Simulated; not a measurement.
# GaBiSe4: what a guessed cell relaxes into, part 2 of 4

The task: take a trial cell of GaBiSe4 to zero force and stress.

DFT PBE, scalar-relativistic, plane waves, PAW. Earlier steps stand in the parts before.

### 3 Coarse relaxation

input.yaml

```yaml
crystal:
  lattice:
    - [0.0, 4.44829046, 4.44829046]
    - [4.44829046, 0.0, 4.44829046]
    - [4.44829046, 4.44829046, 0.0]
  atoms:
    - { symbol: Ga, position: [0.0, 0.0, 0.0] }
    - { symbol: Bi, position: [0.75, 0.75, 0.75] }
    - { symbol: Se, position: [0.87483701, 0.37505433, 0.37505433] }
    - { symbol: Se, position: [0.37505433, 0.37505433, 0.37505433] }
    - { symbol: Se, position: [0.37505433, 0.87483701, 0.37505433] }
    - { symbol: Se, position: [0.37505433, 0.37505433, 0.87483701] }
basis:
  ecutwfc: 420
kpoints:
  mp_grid: { grid: [4, 4, 4] }
hamiltonian:
  xc: pbe
scf:
  occupations: { method: gaussian, width: 0.1 }
  lower_state_search: "off"
output:
  forces: true
  stress: true
  eigenvalues: true
relax:
  adjacent_minimum: "off"
  f_tol: 0.04
  max_steps: 70
  cell: { stress_tol: 0.4 }
```

The run is started by

```
> dft run input.yaml --threads 1 --pin off --max-ram 2560MiB --backend cpu --events-out ev --progress --plain --runs-dir out
```

The program printed:

```text
Warning: RAYON_NUM_THREADS=1 ignored (pool sized by the plan → 1); use --threads N
Engine: dft, x86_64-unknown-linux-gnu
Pseudopotentials: kind: paw
Pseudopotential: Ga, paw, valence charge 13, recommended cutoff 420 eV (normal), Ga.paw
Pseudopotential: Bi, paw, valence charge 15, recommended cutoff 420 eV (normal), Bi.paw
Pseudopotential: Se, paw, valence charge 16, recommended cutoff 420 eV (normal), Se.paw
Functional definition: PBE
  parameter kappa = 0.804
  parameter beta = 0.06672455060314922
  exchange = pbe_x(kappa = kappa, mu = beta*pi^2/3)
  correlation = pbe_c(beta = beta)
Crystal: 6 atoms, lattice volume = 176.039 Å³
Basis set: ecut = 420 eV, 3479 PW (Γ), exchange–correlation on 90×90×90 points (8 copies of the dense FFT grid, shifted against one another)
Bands: 56, of which v1, the nominal top of the filled ones, is band 46 counted from 1 (45 counted from 0)
Symmetry: 24 space group operations
Space group: F-43m (ITA 216), of the structure as read, at distance tolerance 5.6e-5 Å
k-points: 8 of 64 (time reversal used)
Non-local potential: Ga, projectors of the file, l = 0: 2, l = 1: 2, l = 2: 3, l = 3: 1
Non-local potential: Bi, projectors of the file, l = 0: 2, l = 1: 2, l = 2: 2, l = 3: 2
Non-local potential: Se, projectors of the file, l = 0: 2, l = 1: 2, l = 2: 3, l = 3: 1
PAW form: soft (Blöchl's): semilocal exchange-correlation on the pseudo side does not see the compensation charge
PAW one-centre angular grid: Ga, 590 points (default); XC on 64 Gauss nodes
PAW one-centre angular grid: Bi, 590 points (default); XC on 64 Gauss nodes
PAW one-centre angular grid: Se, 590 points (default); XC on 64 Gauss nodes
Initial density: superposition of atomic densities (neutral atoms: chi_scale 0, normalization atom), corrected by the library's trained network
Initial wavefunctions: pseudopotential atomic-orbital guess
Functional: x = pbe(κ = 0.804, μ = 0.2195149727645171), c = pbe(β = 0.06672455060314922)
SCF iter   1: F=—  HF=-38052.328783 eV  |F-HF|=—  |Δ(HF+E_count)|=         —  Δρ=2.87e-3  dr2=4.30e-2  ethr=1.77e-3  ⟨swp⟩=10.0  Hψ=1766  notcnv=0
preconditioner: auto → Kerker (q_TF=auto, 2.449 Å⁻¹)  [metal: Δε(μ)=0.013 eV  Ē_g=10.468 eV  σ=0.100 eV  W_gap=0.07  n_scr=58 (ndim 8)  ℏωp=18.1 eV  f_vac=0.000  D(μ)=9.54/eV (n_scr^D=88)]
SCF iter   2: F=—  HF=-38052.323767 eV  |F-HF|=—  |Δ(HF+E_count)|=   5.02e-3  Δρ=1.75e-3  dr2=1.92e-2  ethr=4.68e-5  ⟨swp⟩=1.0  Hψ=520  notcnv=0
SCF iter   3: F=—  HF=-38052.321010 eV  |F-HF|=—  |Δ(HF+E_count)|=   2.76e-3  Δρ=5.40e-4  dr2=1.73e-3  ethr=2.09e-5  ⟨swp⟩=2.0  Hψ=493  notcnv=0
SCF iter   4: F=—  HF=-38052.320634 eV  |F-HF|=—  |Δ(HF+E_count)|=   3.76e-4  Δρ=2.95e-4  dr2=5.15e-4  ethr=1.88e-6  ⟨swp⟩=2.9  Hψ=804  notcnv=0
SCF iter   5: F=—  HF=-38052.320536 eV  |F-HF|=—  |Δ(HF+E_count)|=   9.87e-5  Δρ=1.10e-4  dr2=5.96e-5  ethr=5.59e-7  ⟨swp⟩=2.0  Hψ=586  notcnv=0
SCF iter   6: F=—  HF=-38052.320549 eV  |F-HF|=—  |Δ(HF+E_count)|=   1.33e-5  Δρ=6.35e-5  dr2=6.81e-6  ethr=6.48e-8  ⟨swp⟩=2.0  Hψ=590  notcnv=0
SCF iter   7: F=—  HF=-38052.320547 eV  |F-HF|=—  |Δ(HF+E_count)|=   2.01e-6  Δρ=2.17e-5  dr2=1.44e-6  ethr=7.41e-9  ⟨swp⟩=2.0  Hψ=594  notcnv=0
SCF iter   8: F=—  HF=-38052.320547 eV  |F-HF|=—  |Δ(HF+E_count)|=   2.29e-8  Δρ=7.28e-6  dr2=2.03e-7  ethr=1.57e-9  ⟨swp⟩=2.0  Hψ=599  notcnv=0
SCF iter   9: F=-38052.320547 eV  HF=-38052.320547 eV  |F-HF|=1.61e-8  |Δ(HF+E_count)|=   3.30e-9  Δρ=2.02e-6  dr2=2.08e-8  ethr=1.09e-10  ⟨swp⟩=10.2  Hψ=1780  notcnv=0
SCF 1 converged in 9 iterations: F = -38052.320547 eV  dr2 = 2.08e-8
relax step   1: F+E_penalty+E_count = -38052.32054691 eV  Δ(F+E_penalty+E_count) = +0.000e0 eV  max|allowed force component| = 4.741e-2 eV/Å  Δτ_max = 0.0000 Å  P = -5.785 GPa  Ω = 176.039 Å³  (9 SCF iters, dr2 threshold 1.00e-7 eV, accepted)
Crystal: 6 atoms, lattice volume = 151.135 Å³
Basis set: ecut = 420 eV, 2891 PW (Γ), exchange–correlation on 90×90×90 points (8 copies of the dense FFT grid, shifted against one another)
Initial density: handed on by an earlier stage of this run
Initial wavefunctions: those handed on with the density
iter 1 solved again at ethr=5.66e-4 eV; its pass at ethr=3.10e-3 eV (dr2=5.21e-1 eV) is discarded
SCF iter   1: F=—  HF=-38053.016970 eV  |F-HF|=—  |Δ(HF+E_count)|=         —  Δρ=8.65e-3  dr2=5.20e-1  ethr=5.66e-4  ⟨swp⟩=1.0  Hψ=2064  notcnv=0
preconditioner: auto → Kerker (q_TF=auto, 2.512 Å⁻¹)  [metal: Δε(μ)=0.029 eV  Ē_g=11.036 eV  σ=0.100 eV  W_gap=0.16  n_scr=50 (ndim 8)  ℏωp=19.6 eV  f_vac=0.000  D(μ)=15.23/eV (n_scr^D=180)]
SCF iter   2: F=—  HF=-38052.961618 eV  |F-HF|=—  |Δ(HF+E_count)|=   5.54e-2  Δρ=5.20e-3  dr2=2.01e-1  ethr=5.65e-4  ⟨swp⟩=2.0  Hψ=462  notcnv=0
SCF iter   3: F=—  HF=-38052.928593 eV  |F-HF|=—  |Δ(HF+E_count)|=   3.30e-2  Δρ=1.75e-3  dr2=7.07e-3  ethr=2.18e-4  ⟨swp⟩=2.0  Hψ=651  notcnv=0
SCF iter   4: F=—  HF=-38052.925276 eV  |F-HF|=—  |Δ(HF+E_count)|=   3.32e-3  Δρ=8.81e-4  dr2=2.40e-3  ethr=7.69e-6  ⟨swp⟩=2.0  Hψ=650  notcnv=0
SCF iter   5: F=—  HF=-38052.924855 eV  |F-HF|=—  |Δ(HF+E_count)|=   4.21e-4  Δρ=2.48e-4  dr2=3.41e-4  ethr=2.60e-6  ⟨swp⟩=2.0  Hψ=594  notcnv=0
SCF iter   6: F=—  HF=-38052.924796 eV  |F-HF|=—  |Δ(HF+E_count)|=   5.87e-5  Δρ=1.16e-4  dr2=3.84e-5  ethr=3.70e-7  ⟨swp⟩=3.0  Hψ=822  notcnv=0
SCF iter   7: F=—  HF=-38052.924788 eV  |F-HF|=—  |Δ(HF+E_count)|=   8.44e-6  Δρ=3.68e-5  dr2=5.00e-6  ethr=4.17e-8  ⟨swp⟩=2.0  Hψ=803  notcnv=0
SCF iter   8: F=-38052.924787 eV  HF=-38052.924787 eV  |F-HF|=1.29e-7  |Δ(HF+E_count)|=   7.97e-7  Δρ=1.16e-5  dr2=2.93e-7  ethr=6.52e-10  ⟨swp⟩=7.8  Hψ=2208  notcnv=0
SCF 2 converged in 8 iterations: F = -38052.924787 eV  dr2 = 2.93e-7
relax step   2: F+E_penalty+E_count = -38052.92478701 eV  Δ(F+E_penalty+E_count) = -6.042e-1 eV  max|allowed force component| = 8.911e-2 eV/Å  Δτ_max = 0.0108 Å  P = -1.219 GPa  Ω = 151.135 Å³  energy of the carried Pulay correction = +2.469e-3 eV  (8 SCF iters, dr2 threshold 6.00e-7 eV, accepted)
Crystal: 6 atoms, lattice volume = 145.161 Å³
Basis set: ecut = 420 eV, 2741 PW (Γ), exchange–correlation on 90×90×90 points (8 copies of the dense FFT grid, shifted against one another)
iter 1 solved again at ethr=7.95e-5 eV; its pass at ethr=3.10e-3 eV (dr2=7.32e-2 eV) is discarded
SCF iter   1: F=—  HF=-38052.958718 eV  |F-HF|=—  |Δ(HF+E_count)|=         —  Δρ=3.48e-3  dr2=7.26e-2  ethr=7.95e-5  ⟨swp⟩=1.2  Hψ=1987  notcnv=0
preconditioner: auto → Kerker (q_TF=auto, 2.529 Å⁻¹)  [metal: Δε(μ)=0.047 eV  Ē_g=11.160 eV  σ=0.100 eV  W_gap=0.26  n_scr=50 (ndim 8)  ℏωp=20.0 eV  f_vac=0.000  D(μ)=11.86/eV (n_scr^D=136)]
SCF iter   2: F=—  HF=-38052.951116 eV  |F-HF|=—  |Δ(HF+E_count)|=   7.60e-3  Δρ=2.06e-3  dr2=2.77e-2  ethr=7.90e-5  ⟨swp⟩=1.0  Hψ=448  notcnv=0
SCF iter   3: F=—  HF=-38052.946560 eV  |F-HF|=—  |Δ(HF+E_count)|=   4.56e-3  Δρ=5.70e-4  dr2=8.19e-4  ethr=3.01e-5  ⟨swp⟩=1.2  Hψ=451  notcnv=0
SCF iter   4: F=—  HF=-38052.946310 eV  |F-HF|=—  |Δ(HF+E_count)|=   2.50e-4  Δρ=3.02e-4  dr2=1.93e-4  ethr=8.90e-7  ⟨swp⟩=2.2  Hψ=704  notcnv=0
SCF iter   5: F=—  HF=-38052.946329 eV  |F-HF|=—  |Δ(HF+E_count)|=   1.92e-5  Δρ=9.49e-5  dr2=3.95e-5  ethr=2.10e-7  ⟨swp⟩=2.0  Hψ=518  notcnv=0
SCF iter   6: F=—  HF=-38052.946319 eV  |F-HF|=—  |Δ(HF+E_count)|=   1.04e-5  Δρ=4.59e-5  dr2=7.10e-6  ethr=4.29e-8  ⟨swp⟩=2.8  Hψ=783  notcnv=0
SCF iter   7: F=—  HF=-38052.946317 eV  |F-HF|=—  |Δ(HF+E_count)|=   2.19e-6  Δρ=1.31e-5  dr2=6.49e-7  ethr=7.72e-9  ⟨swp⟩=2.5  Hψ=854  notcnv=0
SCF iter   8: F=-38052.946317 eV  HF=-38052.946317 eV  |F-HF|=2.59e-8  |Δ(HF+E_count)|=   1.04e-7  Δρ=4.37e-6  dr2=4.48e-8  ethr=6.52e-10  ⟨swp⟩=7.2  Hψ=1856  notcnv=0
SCF 3 converged in 8 iterations: F = -38052.946317 eV  dr2 = 4.48e-8
relax step   3: F+E_penalty+E_count = -38052.94631676 eV  Δ(F+E_penalty+E_count) = -2.153e-2 eV  max|allowed force component| = 3.071e-2 eV/Å  Δτ_max = 0.0372 Å  P = +0.681 GPa  Ω = 145.161 Å³  energy of the carried Pulay correction = +3.118e-3 eV  (8 SCF iters, dr2 threshold 6.00e-7 eV, accepted)
Crystal: 6 atoms, lattice volume = 147.265 Å³
iter 1 solved again at ethr=1.10e-5 eV; its pass at ethr=3.10e-3 eV (dr2=1.01e-2 eV) is discarded
SCF iter   1: F=—  HF=-38052.952298 eV  |F-HF|=—  |Δ(HF+E_count)|=         —  Δρ=1.22e-3  dr2=9.56e-3  ethr=1.10e-5  ⟨swp⟩=2.0  Hψ=1991  notcnv=0
preconditioner: auto → Kerker (q_TF=auto, 2.523 Å⁻¹)  [metal: Δε(μ)=0.039 eV  Ē_g=11.077 eV  σ=0.100 eV  W_gap=0.21  n_scr=50 (ndim 8)  ℏωp=19.8 eV  f_vac=0.000  D(μ)=10.89/eV (n_scr^D=112)]
SCF iter   2: F=—  HF=-38052.951344 eV  |F-HF|=—  |Δ(HF+E_count)|=   9.54e-4  Δρ=7.24e-4  dr2=3.62e-3  ethr=1.04e-5  ⟨swp⟩=1.0  Hψ=448  notcnv=0
SCF iter   3: F=—  HF=-38052.950763 eV  |F-HF|=—  |Δ(HF+E_count)|=   5.81e-4  Δρ=1.96e-4  dr2=9.97e-5  ethr=3.94e-6  ⟨swp⟩=1.1  Hψ=450  notcnv=0
SCF iter   4: F=—  HF=-38052.950780 eV  |F-HF|=—  |Δ(HF+E_count)|=   1.71e-5  Δρ=1.03e-4  dr2=2.34e-5  ethr=1.08e-7  ⟨swp⟩=2.0  Hψ=614  notcnv=0
SCF iter   5: F=—  HF=-38052.950776 eV  |F-HF|=—  |Δ(HF+E_count)|=   4.34e-6  Δρ=3.06e-5  dr2=4.33e-6  ethr=2.54e-8  ⟨swp⟩=2.0  Hψ=590  notcnv=0
SCF iter   6: F=-38052.950774 eV  HF=-38052.950775 eV  |F-HF|=4.87e-7  |Δ(HF+E_count)|=   1.00e-6  Δρ=1.33e-5  dr2=5.94e-7  ethr=6.52e-10  ⟨swp⟩=4.9  Hψ=2056  notcnv=0
SCF 4 converged in 6 iterations: F = -38052.950774 eV  dr2 = 5.94e-7
relax step   4: F+E_penalty+E_count = -38052.95077434 eV  Δ(F+E_penalty+E_count) = -4.458e-3 eV  max|allowed force component| = 8.906e-3 eV/Å  Δτ_max = 0.0092 Å  P = -0.048 GPa  Ω = 147.265 Å³  energy of the carried Pulay correction = +2.887e-3 eV  (6 SCF iters, dr2 threshold 6.00e-7 eV, accepted)
Basis set: ecut = 420 eV, 2891 PW (Γ), exchange–correlation on 80×80×80 points (8 copies of the dense FFT grid, shifted against one another)
Initial wavefunctions: pseudopotential atomic-orbital guess (no wavefunctions were taken with the density)
iter 1 solved again at ethr=5.99e-8 eV; its pass at ethr=3.10e-3 eV (dr2=5.51e-5 eV) is discarded
SCF iter   1: F=—  HF=-38052.947821 eV  |F-HF|=—  |Δ(HF+E_count)|=         —  Δρ=1.42e-4  dr2=7.57e-6  ethr=5.99e-8  ⟨swp⟩=3.2  Hψ=2929  notcnv=0
preconditioner: auto → Kerker (q_TF=auto, 2.523 Å⁻¹)  [metal: Δε(μ)=0.047 eV  Ē_g=11.083 eV  σ=0.100 eV  W_gap=0.26  n_scr=50 (ndim 8)  ℏωp=19.8 eV  f_vac=0.000  D(μ)=11.30/eV (n_scr^D=136)]
SCF iter   2: F=—  HF=-38052.947819 eV  |F-HF|=—  |Δ(HF+E_count)|=   2.28e-6  Δρ=1.08e-4  dr2=7.14e-6  ethr=8.23e-9  ⟨swp⟩=2.0  Hψ=808  notcnv=0
SCF iter   3: F=—  HF=-38052.947820 eV  |F-HF|=—  |Δ(HF+E_count)|=   1.46e-6  Δρ=3.21e-5  dr2=8.19e-7  ethr=7.76e-9  ⟨swp⟩=2.0  Hψ=588  notcnv=0
SCF iter   4: F=—  HF=-38052.947820 eV  |F-HF|=—  |Δ(HF+E_count)|=   4.57e-7  Δρ=7.90e-6  dr2=1.90e-7  ethr=8.90e-10  ⟨swp⟩=2.0  Hψ=605  notcnv=0
SCF iter   5: F=—  HF=-38052.947820 eV  |F-HF|=—  |Δ(HF+E_count)|=   3.21e-8  Δρ=3.79e-6  dr2=5.73e-8  ethr=2.06e-10  ⟨swp⟩=2.0  Hψ=573  notcnv=0
SCF iter   6: F=—  HF=-38052.947820 eV  |F-HF|=—  |Δ(HF+E_count)|=   6.42e-9  Δρ=1.15e-6  dr2=5.91e-9  ethr=6.22e-11  ⟨swp⟩=2.0  Hψ=611  notcnv=0
SCF iter   7: F=-38052.947820 eV  HF=-38052.947820 eV  |F-HF|=1.60e-10  |Δ(HF+E_count)|=   1.66e-9  Δρ=3.88e-7  dr2=3.61e-10  ethr=4.17e-12  ⟨swp⟩=4.9  Hψ=1696  notcnv=0
SCF 5 converged in 7 iterations: F = -38052.947820 eV  dr2 = 3.61e-10
relax step   5: F+E_penalty+E_count = -38052.94781957 eV  Δ(F+E_penalty+E_count) = +2.955e-3 eV  max|allowed force component| = 8.793e-3 eV/Å  Δτ_max = 0.0000 Å  P = -0.052 GPa  Ω = 147.265 Å³  stress off target by 5.19e-2 GPa  SCF on the basis re-selected at this cell (its energy is not comparable with the rows above)  (7 SCF iters)
basis re-selected at this cell: Δ(F+E_penalty+E_count) = +2.955e-3 eV, ΔP = -0.004 GPa vs the last step (what re-selecting the basis moved, of the pressure what is left beyond the Pulay correction that the steps carried, after the strain that the cell walked since its last selection, with what the two solves' SCF thresholds leave and, on support functions, any second-order correction that the steps lacked; it is no measure of the basis error at this ecutwfc). The dense FFT grid was sized anew with the basis: this SCF ran on 40×40×40 points, the steps before it on 45×45×45, so part of this shift can come from that change (see relax.cell in the input reference). This SCF's stress stands 5.19e-2 GPa from its target on what of the cell is left free (relax.cell.stress_tol is 4.00e-1 GPa) and its largest allowed force component is 8.79e-3 eV/Å (relax.f_tol is 4.00e-2 eV/Å): within both
SCF converged after 7 iterations
Free energy (F): -38052.947820 eV
Harris-Foulkes:  -38052.947820 eV  (|F-HF|=1.60e-10)
Internal energy: -38052.891314 eV  (E = F + TS)
E sigma→0 (E₀):  -38052.919567 eV
Entropy (-TS):   -0.056505 eV (-9.418 meV/atom)
Fermi energy:    9.579672 eV
--- Per-component energies (eV) ---
  E_band       = -1624.387339
  E_kinetic    = 879.961923
  E_local      = -12613.109171  (includes V_loc(G=0)·N_el)
  E_nonlocal   = -1396.682881
  E_hartree    = 5955.813100
  E_xc         = -633.699815
  E_vxc        = -589.490494  (∫ρ·V_xc dr)
  E_paw        = -20293.182406  (= ΣΔE_a)
  E_vpaw       = 183.310148  (= ΣTr[D̂ρ^β])
  E_aug_tail   = -0.002933  (compensation charges beyond the density's cutoff)
  E_ewald      = -9951.989131
  E_smearing   = -0.056505  (= −TS)
  E_closure    = 0.000000  (closes the sum)
  Σ components = -38052.947820   (vs F -38052.947820, Δ=0.00e0)
--- Forces (eV/Å), atoms counted from 1 ---
  atom   1  Ga    -0.00000000    -0.00000000    -0.00000000
  atom   2  Bi    -0.00000000     0.00000000     0.00000000
  atom   3  Se    -0.00879287     0.00879287     0.00879287
  atom   4  Se    -0.00879287    -0.00879287    -0.00879287
  atom   5  Se     0.00879287    -0.00879287     0.00879287
  atom   6  Se     0.00879287     0.00879287    -0.00879287
  max |Σ_I F_I| component: 7.46e-17 eV/Å
--- Stress (GPa, compression-positive) ---
       -0.051944       0.000000       0.000000
        0.000000      -0.051944      -0.000000
        0.000000      -0.000000      -0.051944
  P = ⅓ Tr σ = -0.0519 GPa (-0.519 kbar)
--- Band table (eV; the first three rows and the last of 8) ---
  k-point 0: bands = ["-38.7416", "-38.7297", "-38.7297", "-38.7297", "-38.7044", "-38.7044", "-38.7022", "-38.7022", "-38.7022", "-38.6903", "-38.6903", "-38.6903", "-38.6035", "-38.6035", "-38.6035", "-38.6024", "-38.6024", "-38.5997", "-38.5997", "-38.5997", "-13.8112", "-13.8112", "-13.8112", "-13.8074", "-13.8074", "-5.7110", "-5.3684", "-5.3684", "-5.3684", "-5.3639", "-5.3639", "-2.5021", "-2.5021", "-2.5021", "-0.9370", "2.6219", "4.4475", "4.4475", "4.4475", "5.0791", "6.0739", "6.0739", "8.3687", "8.3687", "8.3687", "10.5424", "10.5424", "10.5424", "11.2452", "11.2452", "11.2452", "14.3230", "14.3230", "14.3230", "16.1009", "16.7671"]
  k-point 1: bands = ["-38.7403", "-38.7306", "-38.7295", "-38.7295", "-38.7038", "-38.7038", "-38.7025", "-38.7012", "-38.7012", "-38.6920", "-38.6920", "-38.6903", "-38.6035", "-38.6032", "-38.6032", "-38.6023", "-38.6023", "-38.6002", "-38.6002", "-38.5997", "-13.8112", "-13.8110", "-13.8110", "-13.8074", "-13.8074", "-5.4693", "-5.3680", "-5.3680", "-5.3644", "-5.3644", "-5.3598", "-3.1145", "-2.5302", "-2.5302", "-1.0158", "3.2033", "4.2816", "4.6729", "4.6729", "5.8060", "5.9395", "5.9395", "9.0129", "9.1101", "9.1101", "9.5611", "9.5611", "10.2494", "10.5707", "11.2899", "11.2899", "12.4109", "13.8721", "13.8721", "16.7265", "17.4860"]
  k-point 2: bands = ["-38.7388", "-38.7318", "-38.7294", "-38.7294", "-38.7035", "-38.7035", "-38.7029", "-38.6990", "-38.6990", "-38.6946", "-38.6946", "-38.6903", "-38.6035", "-38.6029", "-38.6029", "-38.6020", "-38.6020", "-38.6009", "-38.6009", "-38.5997", "-13.8112", "-13.8109", "-13.8109", "-13.8075", "-13.8075", "-5.3796", "-5.3679", "-5.3679", "-5.3646", "-5.3646", "-5.0399", "-3.8256", "-2.5574", "-2.5574", "-1.0783", "3.3483", "4.6947", "4.6947", "4.7133", "6.7533", "6.7533", "7.2851", "7.5451", "7.5451", "8.0487", "9.3547", "10.4536", "10.4536", "10.5995", "11.6085", "11.6085", "12.7489", "13.1716", "13.1716", "15.8149", "16.8676"]
  k-point 7: bands = ["-38.7368", "-38.7339", "-38.7291", "-38.7290", "-38.7036", "-38.7033", "-38.7007", "-38.7002", "-38.6981", "-38.6952", "-38.6934", "-38.6933", "-38.6033", "-38.6031", "-38.6025", "-38.6021", "-38.6019", "-38.6011", "-38.6005", "-38.6005", "-13.8113", "-13.8109", "-13.8106", "-13.8078", "-13.8074", "-5.3759", "-5.3712", "-5.3681", "-5.3660", "-5.3647", "-4.5689", "-4.2005", "-2.8144", "-2.6785", "-1.1478", "3.3639", "4.7014", "4.9067", "6.5178", "6.7098", "6.8986", "6.9939", "7.0448", "7.5138", "8.9336", "9.0724", "9.9903", "10.3332", "10.3355", "10.4891", "11.0233", "12.4646", "12.7129", "13.2289", "16.8054", "16.9026"]
--- Relaxed structure (4 steps of the walk, 4 accepted, 1 SCFs on fresh bases) ---
  F+E_penalty+E_count = -38052.94781957 eV   max|allowed force component| = 8.793e-3 eV/Å   (the final SCF, on the basis selected at the relaxed cell)
  cell:  # Å, volume = 147.2646 Å³
    - [1.1515540794344034e-32, 4.1913711027571985, 4.1913711027571985]
    - [4.1913711027571985, 4.509404249112598e-33, 4.1913711027571985]
    - [4.1913711027571985, 4.1913711027571985, -5.783247257336495e-33]
  atoms:
    - { symbol: Ga, position: [-2.599835437270143e-19, 3.249794296587644e-20, 3.2497942965876794e-19] }
    - { symbol: Bi, position: [0.75, 0.75, 0.7499999999999998] }
    - { symbol: Se, position: [0.8823893614347886, 0.3725368795217372, 0.372536879521737] }
    - { symbol: Se, position: [0.3725368795217371, 0.3725368795217371, 0.3725368795217371] }
    - { symbol: Se, position: [0.3725368795217372, 0.8823893614347886, 0.372536879521737] }
    - { symbol: Se, position: [0.3725368795217371, 0.3725368795217371, 0.8823893614347885] }
```

It took 57 s on 1 thread of AMD EPYC (Zen 3), shared host; peak memory 0.48 GiB.

Step by step:

```
step  energy from step 1 (eV/cell)  largest force component (eV/Å)  pressure (GPa)  volume (Å³)
   1                        0.0000                          0.0474           -5.78       176.04
   2                       -0.6042                          0.0891           -1.22       151.14
   3                       -0.6258                          0.0307            0.68       145.16
   4                       -0.6302                          0.0089           -0.05       147.26
   5                       -0.6273                          0.0088           -0.05       147.26
```

Step 1 is the start. Step 5 repeats the geometry before it on a plane-wave basis chosen anew for that cell, so its energy need not be comparable with the rows above.

Lengths and angles in the start's conventional setting:

|  | before | after | change |
| --- | --- | --- | --- |
| a (Å) | 8.897 | 8.383 | -5.8 % |
| b (Å) | 8.897 | 8.383 | -5.8 % |
| c (Å) | 8.897 | 8.383 | -5.8 % |
| volume (Å³/atom) | 29.34 | 24.54 | -16.3 % |
| shortest distance (Å) | 3.144 | 2.905 | -7.6 % |
| space group (0.01 Å) | F-43m | F-43m | same |

Forces and stress were held to the start's 24 operations: a distortion of lower symmetry was not tested.

(Part 2 of 4 ends here.)
